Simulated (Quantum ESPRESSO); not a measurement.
Al5WO4:

```
Al W O
1.0
    -3.08215    3.08215    4.12686
     3.08215   -3.08215    4.12686
     3.08215    3.08215   -4.12686
Al W O
5 1 4
Direct
  0.06740 0.76469 0.69729
  0.06740 0.37011 0.30271
  0.76469 0.06740 0.69729
  0.37011 0.06740 0.30271
  0.72829 0.72829 0.00000
  0.34377 0.34377 0.00000
  0.92048 0.42048 0.50000
  0.42048 0.92048 0.50000
  0.31303 0.81303 0.50000
  0.81303 0.31303 0.50000
```

The cell was built by a generator and needn't be a form met in nature.

Base run:

```yaml
Program: Quantum ESPRESSO 7.5
Functional: PBE
Potentials_or_basis: SSSP 1.3 efficiency PBE
Cutoff: 748 eV
Density_cutoff: 5987 eV
k_mesh: 6 × 6 × 6
Occupations: fermi-dirac, width 0.05 eV
Spin: no spin polarisation
```

Its results: band gap on the k mesh none (metal or under the smearing width); pressure 68.7 GPa; largest force 96.730 eV/Å.

The run is repeated on the same cell with these changes: other keys from none to mixing_mode = local-TF; dispersion from none to D3(BJ). What comes out?

Band gap on the k mesh none (metal or under the smearing width); pressure 66.9 GPa; largest force 96.730 eV/Å.

Caveats: the pressure on the cell as given is tens of GPa; an odd number of electrons without spin polarisation forces a metal; a magnetic or distorted state may lie lower; pairwise dispersion overbinds metals, which lowers pressure and volume (some runs).

Wall-clock times with 10 atoms in the input: PBE single point, 3.7 min; PBE+D3(BJ) single point, 3.8 min. They ran on one thread of AMD EPYC 7R43 (Zen 3). This isn't a like-for-like benchmark. The hosts were shared, so the times are rough.
